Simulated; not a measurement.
# Mg5CdSe6: one candidate of a structure search, part 2 of 4

The task: take a trial cell of Mg5CdSe6 to zero force and stress.

DFT PBE, scalar-relativistic, plane waves, PAW.

### 3 A loose first relaxation

input.yaml reads:

```yaml
crystal:
  lattice:
    - [4.03407073, 0.0, 0.0]
    - [-2.01703536, 3.49360773, 0.0]
    - [0.0, 0.0, 19.76282974]
  atoms:
    - { symbol: Mg, position: [0.33333333, 0.66666667, 0.83333333] }
    - { symbol: Mg, position: [0.66666667, 0.33333333, 0.66666667] }
    - { symbol: Mg, position: [0.0, 0.0, 0.5] }
    - { symbol: Mg, position: [0.33333333, 0.66666667, 0.33333333] }
    - { symbol: Mg, position: [0.66666667, 0.33333333, 0.16666667] }
    - { symbol: Cd, position: [0.0, 0.0, 0.0] }
    - { symbol: Se, position: [0.0, 0.0, 0.75] }
    - { symbol: Se, position: [0.33333333, 0.66666667, 0.58333333] }
    - { symbol: Se, position: [0.66666667, 0.33333333, 0.41666667] }
    - { symbol: Se, position: [0.0, 0.0, 0.25] }
    - { symbol: Se, position: [0.33333333, 0.66666667, 0.08333333] }
    - { symbol: Se, position: [0.66666667, 0.33333333, 0.91666667] }
basis:
  ecutwfc: 420
kpoints:
  mp_grid: { grid: [6, 6, 1] }
hamiltonian:
  xc: pbe
scf:
  occupations: { method: gaussian, width: 0.1 }
  lower_state_search: "off"
output:
  forces: true
  stress: true
  eigenvalues: true
relax:
  adjacent_minimum: "off"
  f_tol: 0.04
  max_steps: 70
  cell: { stress_tol: 0.4 }
```

Run with:

```bash
dft run input.yaml --threads 1 --pin off --max-ram 2560MiB --backend cpu --events-out ev --progress --plain --runs-dir out
```

The program printed:

```text
Warning: RAYON_NUM_THREADS=1 ignored (pool sized by the plan → 1); use --threads N
Engine: dft, x86_64-unknown-linux-gnu
Pseudopotentials: kind: paw
Pseudopotential: Mg, paw, valence charge 10, recommended cutoff 420 eV (normal), Mg.paw
Pseudopotential: Cd, paw, valence charge 20, recommended cutoff 420 eV (normal), Cd.paw
Pseudopotential: Se, paw, valence charge 16, recommended cutoff 420 eV (normal), Se.paw
Functional definition: PBE
  parameter kappa = 0.804
  parameter beta = 0.06672455060314922
  exchange = pbe_x(kappa = kappa, mu = beta*pi^2/3)
  correlation = pbe_c(beta = beta)
Crystal: 12 atoms, lattice volume = 278.527 Å³
Basis set: ecut = 420 eV, 5443 PW (Γ), exchange–correlation on 54×54×270 points (8 copies of the dense FFT grid, shifted against one another)
Bands: 100, of which v1, the nominal top of the filled ones, is band 83 counted from 1 (82 counted from 0)
Symmetry: 12 space group operations
Space group: P-3m1 (ITA 164), of the structure as read, at distance tolerance 6.5e-5 Å
k-points: 7 of 36
Non-local potential: Mg, projectors of the file, l = 0: 3, l = 1: 2, l = 2: 1
Non-local potential: Cd, projectors of the file, l = 0: 3, l = 1: 2, l = 2: 2, l = 3: 1
Non-local potential: Se, projectors of the file, l = 0: 2, l = 1: 2, l = 2: 3, l = 3: 1
PAW form: soft (Blöchl's): semilocal exchange-correlation on the pseudo side does not see the compensation charge
PAW one-centre angular grid: Mg, 110 points (default); XC on 64 Gauss nodes
PAW one-centre angular grid: Cd, 590 points (default); XC on 64 Gauss nodes
PAW one-centre angular grid: Se, 590 points (default); XC on 64 Gauss nodes
Initial density: superposition of atomic densities (neutral atoms: chi_scale 0, normalization atom), corrected by the library's trained network
Initial wavefunctions: pseudopotential atomic-orbital guess
Functional: x = pbe(κ = 0.804, μ = 0.2195149727645171), c = pbe(β = 0.06672455060314922)
SCF iter   1: F=—  HF=-50700.859343 eV  |F-HF|=—  |Δ(HF+E_count)|=         —  Δρ=1.11e-3  dr2=5.34e-2  ethr=1.77e-3  ⟨swp⟩=6.3  Hψ=2486  notcnv=0  defer=8
preconditioner: auto → Resta (q_TF=auto, 2.503 Å⁻¹)  ε∞=3.8  [insulator: Δε(μ)=0.972 eV  Ē_g=10.144 eV  σ=0.100 eV  W_gap=1.00  n_scr=80 (ndim 8)  ℏωp=16.9 eV  f_vac=0.005  D(μ)=0.00/eV (n_scr^D=0)  ε∞_Penn≈3.8]
SCF iter   2: F=—  HF=-50700.852398 eV  |F-HF|=—  |Δ(HF+E_count)|=   6.95e-3  Δρ=6.64e-4  dr2=3.55e-3  ethr=3.22e-5  ⟨swp⟩=2.0  Hψ=830  notcnv=0  defer=15
SCF iter   3: F=—  HF=-50700.851766 eV  |F-HF|=—  |Δ(HF+E_count)|=   6.32e-4  Δρ=3.62e-4  dr2=7.79e-4  ethr=2.14e-6  ⟨swp⟩=2.0  Hψ=785  notcnv=0  defer=15
SCF iter   4: F=—  HF=-50700.851632 eV  |F-HF|=—  |Δ(HF+E_count)|=   1.34e-4  Δρ=9.81e-5  dr2=3.21e-5  ethr=4.69e-7  ⟨swp⟩=2.0  Hψ=823  notcnv=0  defer=15
SCF iter   5: F=—  HF=-50700.851745 eV  |F-HF|=—  |Δ(HF+E_count)|=   1.13e-4  Δρ=3.14e-5  dr2=3.33e-6  ethr=1.94e-8  ⟨swp⟩=2.0  Hψ=1140  notcnv=0  defer=15
SCF iter   6: F=—  HF=-50700.851745 eV  |F-HF|=—  |Δ(HF+E_count)|=   9.10e-8  Δρ=1.04e-5  dr2=3.65e-7  ethr=2.01e-9  ⟨swp⟩=2.0  Hψ=1140  notcnv=0  defer=15
SCF iter   7: F=-50700.851745 eV  HF=-50700.851745 eV  |F-HF|=7.23e-9  |Δ(HF+E_count)|=   2.06e-7  Δρ=3.95e-6  dr2=3.41e-8  ethr=6.02e-11  ⟨swp⟩=11.0  Hψ=3300  notcnv=0
SCF 1 converged in 7 iterations: F = -50700.851745 eV  dr2 = 3.41e-8
relax step   1: F+E_penalty+E_count = -50700.85174509 eV  Δ(F+E_penalty+E_count) = +0.000e0 eV  max|allowed force component| = 4.421e-1 eV/Å  Δτ_max = 0.0000 Å  P = -4.064 GPa  Ω = 278.527 Å³  (7 SCF iters, dr2 threshold 1.00e-7 eV, accepted)
Crystal: 12 atoms, lattice volume = 246.134 Å³
Basis set: ecut = 420 eV, 4851 PW (Γ), exchange–correlation on 54×54×270 points (8 copies of the dense FFT grid, shifted against one another)
Initial density: handed on by an earlier stage of this run
Initial wavefunctions: those handed on with the density
iter 1 solved again at ethr=1.42e-4 eV; its pass at ethr=3.10e-3 eV (dr2=2.36e-1 eV) is discarded
SCF iter   1: F=—  HF=-50701.161815 eV  |F-HF|=—  |Δ(HF+E_count)|=         —  Δρ=1.15e-2  dr2=2.35e-1  ethr=1.42e-4  ⟨swp⟩=2.6  Hψ=3288  notcnv=0
preconditioner: auto → Resta (q_TF=auto, 2.555 Å⁻¹)  ε∞=3.8  [insulator: Δε(μ)=1.047 eV  Ē_g=10.774 eV  σ=0.100 eV  W_gap=1.00  n_scr=80 (ndim 8)  ℏωp=18.0 eV  f_vac=0.001  D(μ)=0.00/eV (n_scr^D=0)  ε∞_Penn≈3.8]
SCF iter   2: F=—  HF=-50701.102362 eV  |F-HF|=—  |Δ(HF+E_count)|=   5.95e-2  Δρ=5.93e-3  dr2=5.38e-2  ethr=1.42e-4  ⟨swp⟩=2.7  Hψ=1194  notcnv=0
SCF iter   3: F=—  HF=-50701.093071 eV  |F-HF|=—  |Δ(HF+E_count)|=   9.29e-3  Δρ=1.17e-3  dr2=3.46e-3  ethr=3.24e-5  ⟨swp⟩=2.0  Hψ=1337  notcnv=0  defer=61
SCF iter   4: F=—  HF=-50701.093487 eV  |F-HF|=—  |Δ(HF+E_count)|=   4.16e-4  Δρ=4.03e-4  dr2=4.08e-4  ethr=2.09e-6  ⟨swp⟩=2.0  Hψ=1186  notcnv=0  defer=61
SCF iter   5: F=—  HF=-50701.093548 eV  |F-HF|=—  |Δ(HF+E_count)|=   6.03e-5  Δρ=1.17e-4  dr2=4.03e-5  ethr=2.46e-7  ⟨swp⟩=2.0  Hψ=1220  notcnv=0  defer=61
SCF iter   6: F=—  HF=-50701.093555 eV  |F-HF|=—  |Δ(HF+E_count)|=   7.45e-6  Δρ=2.92e-5  dr2=2.13e-6  ethr=2.43e-8  ⟨swp⟩=2.0  Hψ=1178  notcnv=0  defer=61
SCF iter   7: F=-50701.093556 eV  HF=-50701.093556 eV  |F-HF|=2.91e-7  |Δ(HF+E_count)|=   6.06e-7  Δρ=1.17e-5  dr2=2.50e-7  ethr=7.23e-10  ⟨swp⟩=10.0  Hψ=3550  notcnv=0
SCF 2 converged in 7 iterations: F = -50701.093556 eV  dr2 = 2.50e-7
relax step   2: F+E_penalty+E_count = -50701.09355555 eV  Δ(F+E_penalty+E_count) = -2.418e-1 eV  max|allowed force component| = 3.882e-1 eV/Å  Δτ_max = 0.1926 Å  P = +2.679 GPa  Ω = 246.134 Å³  energy of the carried Pulay correction = +2.375e-3 eV  (7 SCF iters, dr2 threshold 1.20e-6 eV, accepted)
Crystal: 12 atoms, lattice volume = 257.487 Å³
Basis set: ecut = 420 eV, 5093 PW (Γ), exchange–correlation on 54×54×270 points (8 copies of the dense FFT grid, shifted against one another)
iter 1 solved again at ethr=3.40e-5 eV; its pass at ethr=3.10e-3 eV (dr2=5.65e-2 eV) is discarded
SCF iter   1: F=—  HF=-50701.220186 eV  |F-HF|=—  |Δ(HF+E_count)|=         —  Δρ=5.51e-3  dr2=5.58e-2  ethr=3.40e-5  ⟨swp⟩=2.0  Hψ=2913  notcnv=0
preconditioner: auto → Resta (q_TF=auto, 2.536 Å⁻¹)  ε∞=3.8  [insulator: Δε(μ)=1.127 eV  Ē_g=10.564 eV  σ=0.100 eV  W_gap=1.00  n_scr=80 (ndim 8)  ℏωp=17.6 eV  f_vac=0.003  D(μ)=0.00/eV (n_scr^D=0)  ε∞_Penn≈3.8]
SCF iter   2: F=—  HF=-50701.208136 eV  |F-HF|=—  |Δ(HF+E_count)|=   1.21e-2  Δρ=2.85e-3  dr2=1.17e-2  ethr=3.36e-5  ⟨swp⟩=2.0  Hψ=892  notcnv=0
SCF iter   3: F=—  HF=-50701.207082 eV  |F-HF|=—  |Δ(HF+E_count)|=   1.05e-3  Δρ=6.56e-4  dr2=1.04e-3  ethr=7.06e-6  ⟨swp⟩=2.0  Hψ=1232  notcnv=0
SCF iter   4: F=—  HF=-50701.207385 eV  |F-HF|=—  |Δ(HF+E_count)|=   3.03e-4  Δρ=1.88e-4  dr2=1.23e-4  ethr=6.26e-7  ⟨swp⟩=2.0  Hψ=1235  notcnv=0
SCF iter   5: F=—  HF=-50701.207403 eV  |F-HF|=—  |Δ(HF+E_count)|=   1.74e-5  Δρ=4.96e-5  dr2=9.60e-6  ethr=7.40e-8  ⟨swp⟩=3.0  Hψ=1342  notcnv=0
SCF iter   6: F=-50701.207403 eV  HF=-50701.207403 eV  |F-HF|=4.38e-7  |Δ(HF+E_count)|=   2.84e-7  Δρ=1.75e-5  dr2=8.92e-7  ethr=7.23e-10  ⟨swp⟩=7.7  Hψ=3266  notcnv=0
SCF 3 converged in 6 iterations: F = -50701.207403 eV  dr2 = 8.92e-7
relax step   3: F+E_penalty+E_count = -50701.20740261 eV  Δ(F+E_penalty+E_count) = -1.138e-1 eV  max|allowed force component| = 9.603e-2 eV/Å  Δτ_max = 0.0981 Å  P = -0.212 GPa  Ω = 257.487 Å³  energy of the carried Pulay correction = +1.510e-3 eV  (6 SCF iters, dr2 threshold 1.20e-6 eV, accepted)
[... 11 lines left out ...]
relax step   4: F+E_penalty+E_count = -50701.21032616 eV  Δ(F+E_penalty+E_count) = -2.924e-3 eV  max|allowed force component| = 1.993e-2 eV/Å  Δτ_max = 0.0235 Å  P = -0.116 GPa  Ω = 256.955 Å³  energy of the carried Pulay correction = +1.550e-3 eV  (6 SCF iters, dr2 threshold 5.76e-7 eV, accepted)
Initial wavefunctions: pseudopotential atomic-orbital guess (no wavefunctions were taken with the density)
iter 1 solved again at ethr=8.44e-8 eV; its pass at ethr=3.10e-3 eV (dr2=1.40e-4 eV) is discarded
SCF iter   1: F=—  HF=-50701.208554 eV  |F-HF|=—  |Δ(HF+E_count)|=         —  Δρ=7.90e-5  dr2=2.61e-6  ethr=8.44e-8  ⟨swp⟩=3.4  Hψ=4084  notcnv=0
preconditioner: auto → Resta (q_TF=auto, 2.537 Å⁻¹)  ε∞=3.8  [insulator: Δε(μ)=1.105 eV  Ē_g=10.574 eV  σ=0.100 eV  W_gap=1.00  n_scr=80 (ndim 8)  ℏωp=17.6 eV  f_vac=0.001  D(μ)=0.00/eV (n_scr^D=0)  ε∞_Penn≈3.8]
SCF iter   2: F=—  HF=-50701.208611 eV  |F-HF|=—  |Δ(HF+E_count)|=   5.71e-5  Δρ=3.77e-5  dr2=7.64e-7  ethr=1.58e-9  ⟨swp⟩=2.0  Hψ=1296  notcnv=0
SCF iter   3: F=—  HF=-50701.208612 eV  |F-HF|=—  |Δ(HF+E_count)|=   8.25e-7  Δρ=1.18e-5  dr2=8.05e-8  ethr=4.60e-10  ⟨swp⟩=2.0  Hψ=998  notcnv=0
iter 4 did not close the SCF: its close was put off for the readings that it lacked (scf_convergence_deferred on its scf_iter line)
SCF iter   4: F=-50701.208612 eV  HF=-50701.208612 eV  |F-HF|=3.71e-10  |Δ(HF+E_count)|=   7.65e-8  Δρ=1.04e-6  dr2=1.84e-9  ethr=4.85e-11  ⟨swp⟩=2.0  Hψ=866  notcnv=0
iter 5 did not close the SCF: its close was put off for the readings that it lacked (scf_convergence_deferred on its scf_iter line)
SCF iter   5: F=-50701.208612 eV  HF=-50701.208612 eV  |F-HF|=1.89e-10  |Δ(HF+E_count)|=  2.33e-10  Δρ=2.96e-7  dr2=2.71e-10  ethr=1.11e-12  ⟨swp⟩=2.0  Hψ=1234  notcnv=0
SCF iter   6: F=-50701.208612 eV  HF=-50701.208612 eV  |F-HF|=7.28e-12  |Δ(HF+E_count)|=  5.82e-11  Δρ=7.76e-8  dr2=3.39e-11  ethr=1.00e-12  ⟨swp⟩=4.1  Hψ=2294  notcnv=0
SCF 5 converged in 6 iterations: F = -50701.208612 eV  dr2 = 3.39e-11
relax step   5: F+E_penalty+E_count = -50701.20861174 eV  Δ(F+E_penalty+E_count) = +1.714e-3 eV  max|allowed force component| = 1.988e-2 eV/Å  Δτ_max = 0.0000 Å  P = -0.114 GPa  Ω = 256.955 Å³  stress off target by 1.40e-1 GPa  SCF on the basis re-selected at this cell (its energy is not comparable with the rows above)  (6 SCF iters)
basis re-selected at this cell: Δ(F+E_penalty+E_count) = +1.714e-3 eV, ΔP = +0.002 GPa vs the last step (what re-selecting the basis moved, of the pressure what is left beyond the Pulay correction that the steps carried, after the strain that the cell walked since its last selection, with what the two solves' SCF thresholds leave and, on support functions, any second-order correction that the steps lacked; it is no measure of the basis error at this ecutwfc). This SCF's stress stands 1.40e-1 GPa from its target on what of the cell is left free (relax.cell.stress_tol is 4.00e-1 GPa) and its largest allowed force component is 1.99e-2 eV/Å (relax.f_tol is 4.00e-2 eV/Å): within both
SCF converged after 6 iterations
Free energy (F): -50701.208612 eV
Harris-Foulkes:  -50701.208612 eV  (|F-HF|=7.28e-12)
Internal energy: -50701.208612 eV  (E = F + TS)
E sigma→0 (E₀):  -50701.208612 eV
Fermi energy:    8.446354 eV
--- Per-component energies (eV) ---
  E_band       = -4372.852736
  E_kinetic    = 1604.308330
  E_local      = -25925.641014  (includes V_loc(G=0)·N_el)
  E_nonlocal   = -3068.470349
  E_hartree    = 11695.449906
  E_xc         = -952.746081
  E_vxc        = -1005.648183  (∫ρ·V_xc dr)
  E_paw        = -17013.907525  (= ΣΔE_a)
  E_vpaw       = 631.702163  (= ΣTr[D̂ρ^β])
  E_aug_tail   = -0.003507  (compensation charges beyond the density's cutoff)
  E_ewald      = -17040.198372
  E_smearing   = -0.000000  (= −TS)
  E_closure    = -0.000000  (closes the sum)
  Σ components = -50701.208612   (vs F -50701.208612, Δ=0.00e0)
--- Forces (eV/Å), atoms counted from 1 ---
  atom   1  Mg     0.00000000    -0.00000000     0.01727561
  atom   2  Mg    -0.00000000    -0.00000000    -0.01006741
  atom   3  Mg     0.00000000    -0.00000000     0.00000000
  atom   4  Mg     0.00000000     0.00000000     0.01006741
  atom   5  Mg    -0.00000000     0.00000000    -0.01727561
  atom   6  Cd     0.00000000     0.00000000     0.00000000
  atom   7  Se    -0.00000000     0.00000000    -0.00058635
  atom   8  Se     0.00000000    -0.00000000    -0.00560436
  atom   9  Se    -0.00000000     0.00000000     0.00560436
  atom  10  Se     0.00000000    -0.00000000     0.00058635
  atom  11  Se    -0.00000000     0.00000000    -0.01987604
  atom  12  Se     0.00000000    -0.00000000     0.01987604
  max |Σ_I F_I| component: 6.94e-18 eV/Å
--- Stress (GPa, compression-positive) ---
       -0.139849       0.000000      -0.000000
        0.000000      -0.139849       0.000000
       -0.000000       0.000000      -0.060960
  P = ⅓ Tr σ = -0.1136 GPa (-1.136 kbar)
--- Band table (eV; the first three rows and the last of 7) ---
  k-point 0: bands = ["-93.8904", "-67.6563", "-67.6559", "-67.6559", "-67.5914", "-67.5914", "-54.9673", "-54.9673", "-54.9562", "-38.4818", "-38.4818", "-38.4818", "-38.4817", "-38.4817", "-38.4817", "-38.4695", "-38.4695", "-38.4694", "-38.4694", "-38.3968", "-38.3968", "-38.3968", "-38.3968", "-38.3910", "-38.3910", "-38.3910", "-38.3910", "-38.3896", "-38.3896", "-38.3895", "-38.3895", "-38.3885", "-38.3885", "-38.3839", "-38.3839", "-38.3837", "-38.3837", "-38.3812", "-38.3811", "-34.4130", "-34.4118", "-34.4109", "-34.4080", "-34.4080", "-34.4075", "-34.4075", "-34.4074", "-34.4074", "-34.3463", "-34.3463", "-34.3436", "-34.3436", "-34.3436", "-34.3436", "-4.9458", "-4.7426", "-4.7191", "-4.2439", "-4.2077", "-3.9142", "-0.0104", "-0.0104", "0.0411", "0.1880", "0.1880", "3.0218", "3.8297", "3.9402", "5.9075", "5.9394", "7.2103", "7.2103", "7.2854", "7.2854", "7.4723", "7.4723", "7.5622", "7.5622", "7.7221", "7.7221", "7.7360", "7.8955", "7.8955", "9.7119", "11.1770", "11.3132", "11.4830", "11.6346", "11.6457", "13.7521", "13.7521", "14.2148", "14.2148", "14.2449", "14.2449", "14.5262", "14.9681", "15.2174", "15.2174", "15.2532"]
  k-point 1: bands = ["-93.8904", "-67.6563", "-67.6559", "-67.6559", "-67.5914", "-67.5914", "-54.9676", "-54.9674", "-54.9561", "-38.4818", "-38.4818", "-38.4818", "-38.4817", "-38.4817", "-38.4817", "-38.4695", "-38.4694", "-38.4694", "-38.4693", "-38.3968", "-38.3968", "-38.3967", "-38.3967", "-38.3911", "-38.3911", "-38.3910", "-38.3910", "-38.3896", "-38.3896", "-38.3895", "-38.3894", "-38.3885", "-38.3885", "-38.3839", "-38.3839", "-38.3837", "-38.3837", "-38.3811", "-38.3810", "-34.4128", "-34.4118", "-34.4109", "-34.4085", "-34.4082", "-34.4080", "-34.4079", "-34.4076", "-34.4075", "-34.3462", "-34.3462", "-34.3441", "-34.3441", "-34.3437", "-34.3437", "-4.7551", "-4.5748", "-4.5444", "-4.1364", "-4.0807", "-3.8328", "0.0073", "0.0202", "0.0921", "0.1773", "0.1928", "3.3037", "3.9384", "4.1229", "5.2718", "5.5999", "6.0663", "6.1566", "6.2393", "6.6844", "6.8174", "6.9472", "6.9875", "7.1000", "7.1442", "7.4506", "7.4990", "7.6752", "7.8111", "10.9148", "11.7661", "11.9863", "12.0731", "12.1947", "12.7202", "13.3301", "13.4985", "13.5670", "13.8011", "14.2562", "14.4078", "14.5311", "14.6244", "14.7001", "14.7526", "15.0043"]
  k-point 2: bands = ["-93.8904", "-67.6563", "-67.6559", "-67.6559", "-67.5913", "-67.5913", "-54.9680", "-54.9675", "-54.9561", "-38.4818", "-38.4818", "-38.4818", "-38.4817", "-38.4816", "-38.4816", "-38.4694", "-38.4694", "-38.4692", "-38.4691", "-38.3968", "-38.3968", "-38.3966", "-38.3966", "-38.3911", "-38.3911", "-38.3909", "-38.3909", "-38.3896", "-38.3896", "-38.3894", "-38.3893", "-38.3884", "-38.3884", "-38.3839", "-38.3838", "-38.3838", "-38.3836", "-38.3810", "-38.3809", "-34.4123", "-34.4116", "-34.4111", "-34.4095", "-34.4090", "-34.4089", "-34.4085", "-34.4078", "-34.4077", "-34.3460", "-34.3460", "-34.3451", "-34.3451", "-34.3439", "-34.3439", "-4.2906", "-4.1802", "-4.1404", "-3.9124", "-3.8242", "-3.6820", "0.0265", "0.0390", "0.1514", "0.2497", "0.2525", "3.6495", "3.7613", "4.0873", "4.1567", "4.3561", "4.5477", "4.7175", "5.5191", "5.8891", "6.2774", "6.5059", "6.5080", "6.5633", "7.0623", "7.1358", "7.1444", "7.2678", "7.5850", "9.8570", "10.6947", "10.9888", "11.7646", "12.0185", "12.1975", "12.5890", "13.0812", "13.5526", "13.9199", "14.0772", "14.0940", "14.4725", "14.7392", "15.1116", "15.1609", "15.7361"]
  k-point 6: bands = ["-93.8904", "-67.6563", "-67.6558", "-67.6558", "-67.5913", "-67.5913", "-54.9680", "-54.9680", "-54.9561", "-38.4819", "-38.4818", "-38.4818", "-38.4817", "-38.4815", "-38.4815", "-38.4692", "-38.4692", "-38.4692", "-38.4692", "-38.3966", "-38.3966", "-38.3966", "-38.3966", "-38.3910", "-38.3910", "-38.3910", "-38.3910", "-38.3894", "-38.3894", "-38.3894", "-38.3894", "-38.3883", "-38.3883", "-38.3839", "-38.3838", "-38.3838", "-38.3837", "-38.3809", "-38.3809", "-34.4117", "-34.4115", "-34.4115", "-34.4094", "-34.4094", "-34.4089", "-34.4088", "-34.4088", "-34.4088", "-34.3459", "-34.3459", "-34.3450", "-34.3450", "-34.3450", "-34.3450", "-3.8143", "-3.8143", "-3.7030", "-3.7029", "-3.6946", "-3.6946", "0.1209", "0.1209", "0.2000", "0.2393", "0.2393", "3.7728", "3.9487", "3.9487", "4.0775", "4.2286", "4.2286", "4.5418", "4.6403", "4.6403", "5.1123", "5.2542", "5.2542", "6.1257", "6.2723", "6.2723", "6.6818", "6.8146", "6.8146", "10.4219", "11.3194", "11.3194", "11.8895", "12.2959", "12.2959", "13.5673", "13.5673", "13.6677", "14.7934", "14.8372", "14.8372", "15.4406", "15.7232", "15.7232", "15.8373", "15.8496"]
--- Relaxed structure (4 steps of the walk, 4 accepted, 1 SCFs on fresh bases) ---
  F+E_penalty+E_count = -50701.20861174 eV   max|allowed force component| = 1.988e-2 eV/Å   (the final SCF, on the basis selected at the relaxed cell)
  cell:  # Å, volume = 256.9548 Å³
    - [3.9283410835681196, -2.8110920776080052e-9, -2.7580457507886203e-17]
    - [-1.964170539349583, 3.4020431745056268, 2.0685343132339017e-17]
    - [-1.3511609549514807e-16, 3.9004657165790325e-17, 19.226828946550672]
  atoms:
    - { symbol: Mg, position: [0.3333333333333333, 0.6666666666666665, 0.8290880039039884] }
    - { symbol: Mg, position: [0.6666666666666665, 0.33333333333333326, 0.664675840144557] }
    - { symbol: Mg, position: [-3.0814879110195774e-33, -1.5407439555097887e-33, 0.5] }
    - { symbol: Mg, position: [0.3333333333333333, 0.6666666666666665, 0.33532415985544295] }
    - { symbol: Mg, position: [0.6666666666666665, 0.33333333333333326, 0.17091199609601143] }
    - { symbol: Cd, position: [6.782554241052395e-35, 7.199561713514874e-35, 1.1703610591525254e-19] }
    - { symbol: Se, position: [-1.663152604225549e-18, 6.6526104185512885e-19, 0.7468221885362802] }
    - { symbol: Se, position: [0.3333333333333333, 0.6666666666666665, 0.582351002154802] }
    - { symbol: Se, position: [0.6666666666666665, 0.33333333333333326, 0.41764899784519793] }
    - { symbol: Se, position: [1.6631526042255437e-18, -6.6526104185512885e-19, 0.25317781146371976] }
    - { symbol: Se, position: [0.3333333333333333, 0.6666666666666665, 0.08930869580951686] }
    - { symbol: Se, position: [0.6666666666666665, 0.33333333333333326, 0.9106913041904832] }
```

Run time: 1.8 min. Hardware: 1 thread of Intel Xeon at 2.50GHz (Skylake/Cascade Lake), shared host; peak memory 0.61 GiB.

The steps of the relaxation:

```
step  E - E(step 1) (eV/cell)  largest force component (eV/Å)  pressure (GPa)  volume (Å³)
   1                   0.0000                          0.4421           -4.06       278.53
   2                  -0.2418                          0.3882            2.68       246.13
   3                  -0.3557                          0.0960           -0.21       257.49
   4                  -0.3586                          0.0199           -0.12       256.95
   5                  -0.3569                          0.0199           -0.11       256.95
```

Step 1 is the start. Step 5 repeats the geometry before it on a plane-wave basis chosen anew for that cell, so its energy need not be comparable with the rows above.

|  | before | after | change |
| --- | --- | --- | --- |
| a (Å) | 4.034 | 3.928 | -2.6 % |
| b (Å) | 4.034 | 3.928 | -2.6 % |
| c (Å) | 19.763 | 19.227 | -2.7 % |
| volume (Å³/atom) | 23.21 | 21.41 | -7.7 % |
| shortest distance (Å) | 2.853 | 2.758 | -3.3 % |
| space group (0.01 Å) | P-3m1 | P-3m1 | same |

The run keeps the 12 symmetry operations of the start, so it could not have lowered the symmetry.

[end of part 2 of 4]
